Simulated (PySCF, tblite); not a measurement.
# C8H10S, a complex of two parts: infrared bands, interaction energy, NMR shifts and core binding energies

Wanted: the infrared bands, interaction energy, NMR shifts and core binding energies for `c1ccsc1` with `C=CC=C`.

Programs: tblite 0.8.0 and PySCF 2.14.0. All values are calculated, for the isolated system unless a continuum is named. Atoms count from 0, parts from 1.

## Step 1: The system as given

19 atoms, charge 0, multiplicity 1; geometry: rigid parts in contact. Parts: 1 = atoms 0–8, `c1ccsc1`, charge 0; 2 = atoms 9–18, `C=CC=C`, charge 0.

## Step 2: Search for minima with GFN2-xTB

The job: settings as JSON, then the geometry in Å.

```
{"job": {"kind": "dock", "xc": "GFN2-xTB", "basis": "xTB"}, "charge": 0, "multiplicity": 1, "parts": [{"atoms": "0-8", "charge": 0, "multiplicity": 1}, {"atoms": "9-18", "charge": 0, "multiplicity": 1}]}
C      0.688568    -0.712025    -0.076813
C     -0.725450    -0.676045    -0.060930
C     -1.210530     0.583570     0.068395
S      0.046304     1.751750     0.173139
C      1.239824     0.521282     0.040900
H      1.263522    -1.615703    -0.171581
H     -1.347360    -1.549346    -0.142090
H     -2.231815     0.905543     0.109287
H      2.276935     0.790974     0.059694
C      1.309365     2.165875     5.363002
C      1.850155     1.055030     4.874675
C      1.589791     0.554827     3.542213
C      2.131072    -0.555786     3.053892
H      0.632676     2.767407     4.777882
H      1.520422     2.515379     6.358990
H      2.527498     0.465594     5.479453
H      0.912169     1.142977     2.936477
H      2.808311    -1.157387     3.638263
H      1.920047    -0.905148     2.057853
```

With the program's defaults for keys left out, this is: GFN2-xTB search for minima from random contacts, gas phase.

On the command line:

```
$ OMP_NUM_THREADS=1 python cluster_run.py task.json out
```

This one command runs all jobs of the session in turn.

What it wrote:

```text
step      E/eV     max force
  0    -690.43256    0.118
  1    -690.43309    0.089
  2    -690.43447    0.103
  3    -690.43578    0.135
  4    -690.43761    0.139
  5    -690.43908    0.116
  6    -690.44058    0.105
  7    -690.44259    0.166
  8    -690.44552    0.177
  9    -690.44883    0.192
 10    -690.45178    0.125
 11    -690.45395    0.095
 12    -690.45564    0.127
 13    -690.45716    0.117
 14    -690.45834    0.070
 15    -690.45922    0.076
 16    -690.46010    0.070
 17    -690.46108    0.093
 18    -690.46202    0.091
 19    -690.46278    0.061
 20    -690.46332    0.061
 21    -690.46367    0.046
 22    -690.46392    0.040
 23    -690.46415    0.045
 24    -690.46438    0.040
 25    -690.46458    0.036
 26    -690.46474    0.028
 27    -690.46488    0.030
 28    -690.46502    0.027
 29    -690.46515    0.027
 30    -690.46525    0.024
 31    -690.46533    0.024
 32    -690.46543    0.024
 33    -690.46555    0.026
 34    -690.46564    0.020
 35    -690.46570    0.023
 36    -690.46574    0.021
 37    -690.46579    0.019
 38    -690.46583    0.020
 39    -690.46588    0.020
 40    -690.46592    0.017
 41    -690.46596    0.017
 42    -690.46601    0.017
 43    -690.46607    0.019
 44    -690.46614    0.022
 45    -690.46623    0.023
 46    -690.46632    0.031
 47    -690.46642    0.029
 48    -690.46652    0.025
 49    -690.46664    0.026
 50    -690.46677    0.028
 51    -690.46694    0.038
 52    -690.46713    0.038
 53    -690.46734    0.031
 54    -690.46757    0.031
 55    -690.46787    0.041
 56    -690.46821    0.051
 57    -690.46854    0.046
 58    -690.46879    0.039
 59    -690.46899    0.040
 60    -690.46919    0.030
 61    -690.46936    0.026
 62    -690.46950    0.025
 63    -690.46962    0.030
 64    -690.46972    0.056
 65    -690.46987    0.031
 66    -690.46998    0.016
 67    -690.47004    0.012

distinct minima (kcal/mol above the lowest): 0.00 0.45 0.86
binding energy -2.089 kcal/mol
```

The steps of the relaxation: (not every step is listed)

| step | energy from step 0 (eV) | largest force (eV/Å) |
| --- | --- | --- |
| 0 | 0.0000 | 0.1181 |
| 2 | -0.0019 | 0.1025 |
| 4 | -0.0050 | 0.1388 |
| 6 | -0.0080 | 0.1057 |
| 8 | -0.0130 | 0.1771 |
| 10 | -0.0192 | 0.1250 |
| 12 | -0.0231 | 0.1268 |
| 14 | -0.0258 | 0.0697 |
| 16 | -0.0275 | 0.0700 |
| 20 | -0.0308 | 0.0611 |
| 24 | -0.0318 | 0.0405 |
| 28 | -0.0325 | 0.0276 |
| 32 | -0.0329 | 0.0244 |
| 36 | -0.0332 | 0.0204 |
| 40 | -0.0334 | 0.0169 |
| 44 | -0.0336 | 0.0217 |
| 48 | -0.0340 | 0.0246 |
| 52 | -0.0346 | 0.0384 |
| 56 | -0.0357 | 0.0509 |
| 58 | -0.0362 | 0.0392 |
| 60 | -0.0366 | 0.0304 |
| 62 | -0.0369 | 0.0246 |
| 64 | -0.0372 | 0.0563 |
| 66 | -0.0374 | 0.0152 |
| 67 | -0.0375 | 0.0120 |

Close pairs (by a distance rule), those that changed most:

| bond | before (Å) | after (Å) | change (Å) |
| --- | --- | --- | --- |
| C11–H16 | 1.083 | 1.082 | -0.001 |
| C10–C11 | 1.447 | 1.446 | -0.001 |
| C2–S3 | 1.719 | 1.720 | +0.000 |
| C0–H5 | 1.075 | 1.076 | +0.000 |
| C12–H17 | 1.078 | 1.078 | +0.000 |
| C12–H18 | 1.076 | 1.077 | +0.000 |
| C1–H6 | 1.075 | 1.075 | +0.000 |
| C11–C12 | 1.328 | 1.328 | -0.000 |

Contacts between the parts in the structure taken on (a selection, picked against the atoms' radii; other short pairs can be missing):

```csv
atoms,distance (Å),kind (by distance and angle),angle (°)
S3···H16,2.88,inside the van der Waals sum,–
```

Minima and a leading contact of each: 0.00 kcal/mol, S3···H16 2.88 Å (inside the van der Waals sum); 0.45 kcal/mol, H5···C12 2.83 Å (inside the van der Waals sum); 0.86 kcal/mol, C4···H16 3.04 Å (at van der Waals distance).

## Step 3: Harmonic vibrations: GFN2-xTB

The job: settings as JSON, then the geometry in Å.

```
{"job": {"kind": "ir", "xc": "GFN2-xTB", "basis": "xTB"}, "charge": 0, "multiplicity": 1, "parts": [{"atoms": "0-8", "charge": 0, "multiplicity": 1}, {"atoms": "9-18", "charge": 0, "multiplicity": 1}]}
C      0.662771    -0.667337    -0.358863
C     -0.738015    -0.651027    -0.161760
C     -1.193524     0.569577     0.214473
S      0.075553     1.723790     0.332722
C      1.234697     0.540383    -0.127402
H      1.214524    -1.541214    -0.656738
H     -1.372078    -1.509364    -0.294797
H     -2.198823     0.867713     0.435776
H      2.268391     0.815339    -0.194392
C      1.288211     2.241328     5.315479
C      1.839517     1.092078     4.940937
C      1.606221     0.480294     3.651279
C      2.167063    -0.657730     3.257963
H      0.630210     2.788383     4.659789
H      1.472128     2.677672     6.282118
H      2.501603     0.556713     5.609597
H      0.928190     1.007908     2.993573
H      2.848821    -1.200884     3.892679
H      1.966047    -1.084854     2.290267
```

Method: GFN2-xTB harmonic vibrations, gas phase.

What it wrote:

```text
mode    cm-1     km/mol
  1     -24.1      0.13
  2      -5.5      0.11
  3      13.0      0.06
  4      17.7      0.01
  5      37.9      0.28
  6      64.8      0.10
  7     144.7      0.21
  8     300.6      0.74
  9     404.4      0.05
 10     501.2      1.26
 11     507.9      0.40
 12     531.3      0.00
 13     589.9      0.63
 14     740.7      4.25
 15     742.2      0.74
 16     747.1     26.37
 17     750.0      1.00
 18     831.7      2.74
 19     836.4     21.85
 20     853.7      0.06
 21     865.4      3.22
 22     886.1     23.73
 23     890.4      1.39
 24     914.5      0.05
 25     975.3      6.73
 26     989.1      0.42
 27    1039.3     23.15
 28    1069.2      2.08
 29    1082.6      0.13
 30    1084.4      0.38
 31    1200.5      1.00
 32    1201.1      3.11
 33    1264.5      2.74
 34    1293.0      1.11
 35    1346.7      9.73
 36    1397.3      0.62
 37    1424.1      0.20
 38    1445.0     23.39
 39    1546.7      2.35
 40    1664.8      1.70
 41    1675.1      0.37
 42    3052.4     13.68
 43    3066.5     37.08
 44    3094.9     21.96
 45    3098.7     29.26
 46    3123.1      9.89
 47    3127.2     18.74
 48    3129.6     92.59
 49    3132.5     24.04
 50    3166.1     14.52
 51    3166.8      0.57
```

The strongest bands and the atoms that carry them:

| cm⁻¹ | km/mol | atoms |
| --- | --- | --- |
| 747 | 26.4 | H7 47 %, H8 21 %, H6 11 % |
| 886 | 23.7 | H14 38 %, C9 17 %, H13 12 %, H18 11 % |
| 3066 | 37.1 | H16 76 %, H15 13 % |
| 3099 | 29.3 | H13 70 %, H14 23 % |
| 3130 | 92.6 | H14 60 %, H13 18 % |
| 3132 | 24.0 | H6 51 %, H5 35 % |

Strongest bands of the parts alone (cm⁻¹, km/mol): part 1: 747 (26), 1446 (27), 3135 (28); part 2: 3061 (61), 3099 (46), 3130 (102).

On forming the cluster at 298.15 K and 1 atm (harmonic, kcal/mol): zero-point energy +0.21, all enthalpy terms beyond the electronic energy +0.02, −TΔS +10.53. 2 imaginary modes are left out of these sums, so they are rough.

## Step 4: Interaction energy: PBE0-D3(BJ)/def2-SVP

The job, as its differences from that of step 3:

```diff
@@ -1,2 +1,2 @@
-{"job": {"kind": "ir", "xc": "GFN2-xTB", "basis": "xTB"}, "charge": 0, "multiplicity": 1, "parts": [{"atoms": "0-8", "charge": 0, "multiplicity": 1}, {"atoms": "9-18", "charge": 0, "multiplicity": 1}]}
+{"job": {"kind": "inter", "xc": "PBE0", "basis": "def2-SVP", "disp": "d3bj", "pairs": false}, "charge": 0, "multiplicity": 1, "parts": [{"atoms": "0-8", "charge": 0, "multiplicity": 1}, {"atoms": "9-18", "charge": 0, "multiplicity": 1}]}
 C      0.662771    -0.667337    -0.358863
```

Level: PBE0-D3(BJ)/def2-SVP interaction energy, counterpoise and uncorrected, gas phase.

What it wrote:

```text
part 1, own basis, geometry of the cluster
coarse grid: 8448 points
cycle   1  E = -552.3616744530  dE =  8.667e-01  |g| = 2.956e-01  |ddm| = 3.433e+00
cycle   2  E = -552.3396381204  dE =  2.204e-02  |g| = 4.044e-01  |ddm| = 7.818e-01
cycle   3  E = -552.3856258434  dE = -4.599e-02  |g| = 6.242e-02  |ddm| = 5.499e-01
cycle   4  E = -552.3867237361  dE = -1.098e-03  |g| = 2.309e-02  |ddm| = 1.173e-01
cycle   5  E = -552.3868533979  dE = -1.297e-04  |g| = 6.947e-03  |ddm| = 2.728e-02
cycle   6  E = -552.3868662093  dE = -1.281e-05  |g| = 1.467e-03  |ddm| = 1.020e-02
cycle   7  E = -552.3868667523  dE = -5.430e-07  |g| = 1.153e-04  |ddm| = 1.820e-03
final grid: 78072 points
cycle   8  E = -552.4464401590  dE = -1.004e-05  |g| = 8.064e-03  |ddm| = 2.450e-02
cycle   9  E = -552.4464166765  dE =  2.348e-05  |g| = 1.193e-02  |ddm| = 2.240e-02
cycle  10  E = -552.4464579370  dE = -4.126e-05  |g| = 1.127e-03  |ddm| = 1.561e-02
cycle  11  E = -552.4464583036  dE = -3.666e-07  |g| = 2.683e-04  |ddm| = 1.610e-03
cycle  12  E = -552.4464583221  dE = -1.849e-08  |g| = 2.649e-05  |ddm| = 3.028e-04
cycle  13  E = -552.4464583223  dE = -1.892e-10  |g| = 9.307e-06  |ddm| = 5.944e-05
converged SCF energy = -552.4464583223

part 2, own basis, geometry of the cluster
coarse grid: 8064 points
cycle   1  E = -155.6292248466  dE =  3.373e-01  |g| = 2.914e-01  |ddm| = 3.187e+00
cycle   2  E = -155.6349831722  dE = -5.758e-03  |g| = 2.630e-01  |ddm| = 6.067e-01
cycle   3  E = -155.6545697314  dE = -1.959e-02  |g| = 1.927e-02  |ddm| = 2.949e-01
cycle   4  E = -155.6545367673  dE =  3.296e-05  |g| = 2.274e-02  |ddm| = 3.628e-02
cycle   5  E = -155.6546712387  dE = -1.345e-04  |g| = 1.236e-03  |ddm| = 2.021e-02
cycle   6  E = -155.6546716142  dE = -3.756e-07  |g| = 1.002e-04  |ddm| = 1.576e-03
final grid: 77064 points
cycle   7  E = -155.6790309271  dE = -1.776e-05  |g| = 5.659e-03  |ddm| = 2.420e-02
cycle   8  E = -155.6790318732  dE = -9.461e-07  |g| = 5.421e-03  |ddm| = 1.162e-02
cycle   9  E = -155.6790401549  dE = -8.282e-06  |g| = 7.616e-04  |ddm| = 6.029e-03
cycle  10  E = -155.6790403047  dE = -1.498e-07  |g| = 9.535e-05  |ddm| = 7.310e-04
cycle  11  E = -155.6790403070  dE = -2.316e-09  |g| = 7.590e-06  |ddm| = 8.604e-05
cycle  12  E = -155.6790403070  dE = -1.410e-11  |g| = 2.599e-06  |ddm| = 1.469e-05
converged SCF energy = -155.6790403070

part 1, own basis, relaxed alone
coarse grid: 8448 points
cycle   1  E = -552.3618746736  dE =  8.678e-01  |g| = 2.958e-01  |ddm| = 3.434e+00
cycle   2  E = -552.3398037001  dE =  2.207e-02  |g| = 4.047e-01  |ddm| = 7.825e-01
cycle   3  E = -552.3858601134  dE = -4.606e-02  |g| = 6.234e-02  |ddm| = 5.503e-01
cycle   4  E = -552.3869549949  dE = -1.095e-03  |g| = 2.312e-02  |ddm| = 1.173e-01
cycle   5  E = -552.3870849610  dE = -1.300e-04  |g| = 6.950e-03  |ddm| = 2.731e-02
cycle   6  E = -552.3870977833  dE = -1.282e-05  |g| = 1.466e-03  |ddm| = 1.019e-02
cycle   7  E = -552.3870983252  dE = -5.419e-07  |g| = 1.131e-04  |ddm| = 1.817e-03
final grid: 78072 points
cycle   8  E = -552.4464131166  dE = -1.076e-05  |g| = 8.024e-03  |ddm| = 2.590e-02
cycle   9  E = -552.4463902117  dE =  2.290e-05  |g| = 1.183e-02  |ddm| = 2.224e-02
cycle  10  E = -552.4464307244  dE = -4.051e-05  |g| = 1.108e-03  |ddm| = 1.543e-02
cycle  11  E = -552.4464310793  dE = -3.549e-07  |g| = 2.626e-04  |ddm| = 1.591e-03
cycle  12  E = -552.4464310970  dE = -1.766e-08  |g| = 2.700e-05  |ddm| = 2.951e-04
cycle  13  E = -552.4464310971  dE = -1.952e-10  |g| = 9.638e-06  |ddm| = 6.037e-05
converged SCF energy = -552.4464310971

part 2, own basis, relaxed alone
coarse grid: 8064 points
cycle   1  E = -155.6287092376  dE =  3.372e-01  |g| = 2.912e-01  |ddm| = 3.188e+00
cycle   2  E = -155.6344849217  dE = -5.776e-03  |g| = 2.627e-01  |ddm| = 6.061e-01
cycle   3  E = -155.6540338553  dE = -1.955e-02  |g| = 1.868e-02  |ddm| = 2.942e-01
cycle   4  E = -155.6539992940  dE =  3.456e-05  |g| = 2.236e-02  |ddm| = 3.553e-02
cycle   5  E = -155.6541294202  dE = -1.301e-04  |g| = 1.246e-03  |ddm| = 1.993e-02
cycle   6  E = -155.6541298026  dE = -3.824e-07  |g| = 9.738e-05  |ddm| = 1.580e-03
final grid: 77064 points
cycle   7  E = -155.6790552015  dE = -1.932e-05  |g| = 5.732e-03  |ddm| = 2.648e-02
cycle   8  E = -155.6790564581  dE = -1.257e-06  |g| = 5.376e-03  |ddm| = 1.149e-02
cycle   9  E = -155.6790646420  dE = -8.184e-06  |g| = 6.013e-04  |ddm| = 5.891e-03
cycle  10  E = -155.6790647338  dE = -9.182e-08  |g| = 1.127e-04  |ddm| = 6.210e-04
cycle  11  E = -155.6790647371  dE = -3.271e-09  |g| = 7.597e-06  |ddm| = 9.794e-05
cycle  12  E = -155.6790647371  dE = -1.199e-11  |g| = 7.012e-07  |ddm| = 1.237e-05
converged SCF energy = -155.6790647371

cluster
final grid: 155136 points
cycle   1  E = -708.1269354334  dE = -2.264e-03  |g| = 9.940e-03  |ddm| = 3.134e-01
cycle   2  E = -708.1269455603  dE = -1.013e-05  |g| = 9.812e-03  |ddm| = 3.552e-02
cycle   3  E = -708.1269701634  dE = -2.460e-05  |g| = 3.228e-03  |ddm| = 1.361e-02
cycle   4  E = -708.1269729039  dE = -2.741e-06  |g| = 8.895e-04  |ddm| = 4.428e-03
cycle   5  E = -708.1269731027  dE = -1.988e-07  |g| = 3.458e-04  |ddm| = 1.429e-03
cycle   6  E = -708.1269731320  dE = -2.936e-08  |g| = 1.068e-04  |ddm| = 4.669e-04
cycle   7  E = -708.1269731350  dE = -2.982e-09  |g| = 2.408e-05  |ddm| = 1.264e-04
cycle   8  E = -708.1269731352  dE = -1.469e-10  |g| = 6.820e-06  |ddm| = 3.595e-05
converged SCF energy = -708.1269731352

part 1 in the basis of the cluster
final grid: 155136 points
cycle   1  E = -552.4476378523  dE = -1.180e-03  |g| = 3.776e-03  |ddm| = 2.454e-01
cycle   2  E = -552.4476474711  dE = -9.619e-06  |g| = 1.717e-03  |ddm| = 1.758e-02
cycle   3  E = -552.4476481175  dE = -6.464e-07  |g| = 1.052e-03  |ddm| = 4.338e-03
cycle   4  E = -552.4476483786  dE = -2.610e-07  |g| = 5.300e-04  |ddm| = 1.966e-03
cycle   5  E = -552.4476484591  dE = -8.056e-08  |g| = 5.295e-05  |ddm| = 6.401e-04
cycle   6  E = -552.4476484597  dE = -5.786e-10  |g| = 2.252e-05  |ddm| = 7.733e-05
converged SCF energy = -552.4476484597

part 2 in the basis of the cluster
final grid: 155136 points
cycle   1  E = -155.6792822151  dE = -2.399e-04  |g| = 1.351e-03  |ddm| = 9.478e-02
cycle   2  E = -155.6792836734  dE = -1.458e-06  |g| = 6.020e-04  |ddm| = 5.255e-03
cycle   3  E = -155.6792837136  dE = -4.014e-08  |g| = 5.051e-04  |ddm| = 1.216e-03
cycle   4  E = -155.6792837817  dE = -6.813e-08  |g| = 1.688e-04  |ddm| = 6.433e-04
cycle   5  E = -155.6792837895  dE = -7.820e-09  |g| = 1.330e-05  |ddm| = 1.631e-04
cycle   6  E = -155.6792837896  dE = -4.223e-11  |g| = 5.537e-06  |ddm| = 2.204e-05
converged SCF energy = -155.6792837896

Interaction energy (kcal/mol)
  counterpoise       -2.132
  uncorrected        -3.031
  dispersion part    -2.107
  deformation        -0.002
  binding            -2.135

Decomposition of the uncorrected value (kcal/mol)
  electrostatic      -1.226
  Pauli               1.746
  orbital            -1.444
  dispersion         -2.107

Charge of each part in the cluster: 0.004 -0.004
```

It took 36 s on 1 thread of Arm Neoverse V1, shared host; peak memory 0.59 GiB.

Contacts at this geometry (a selection, picked against the atoms' radii; other short pairs can be missing):

```csv
atoms,distance (Å),kind (by distance and angle),angle (°)
S3···H16,2.88,inside the van der Waals sum,–
```

The decomposition goes in steps from the parts' own densities: electrostatics between them unchanged, then the rise on making their orbitals orthogonal (called Pauli here; it holds the exchange-correlation between the parts too, so it can be small or negative at long range), then orbital relaxation, then the dispersion term. Charges of the parts share the cluster's density out in proportion to the parts' own densities.

The SCF energies in the log hold no dispersion term; the tabulated energies do.

The parts:

```csv
part,SMILES,deformation (kcal/mol),HOMO alone (eV),charge in the cluster (e)
1,c1ccsc1,-0.02,-6.88,0.004
2,C=CC=C,0.01,-6.76,-0.004
```

A deformation below zero shows that the part was relaxed at another level.

(Part 1 of 3 ends here.)
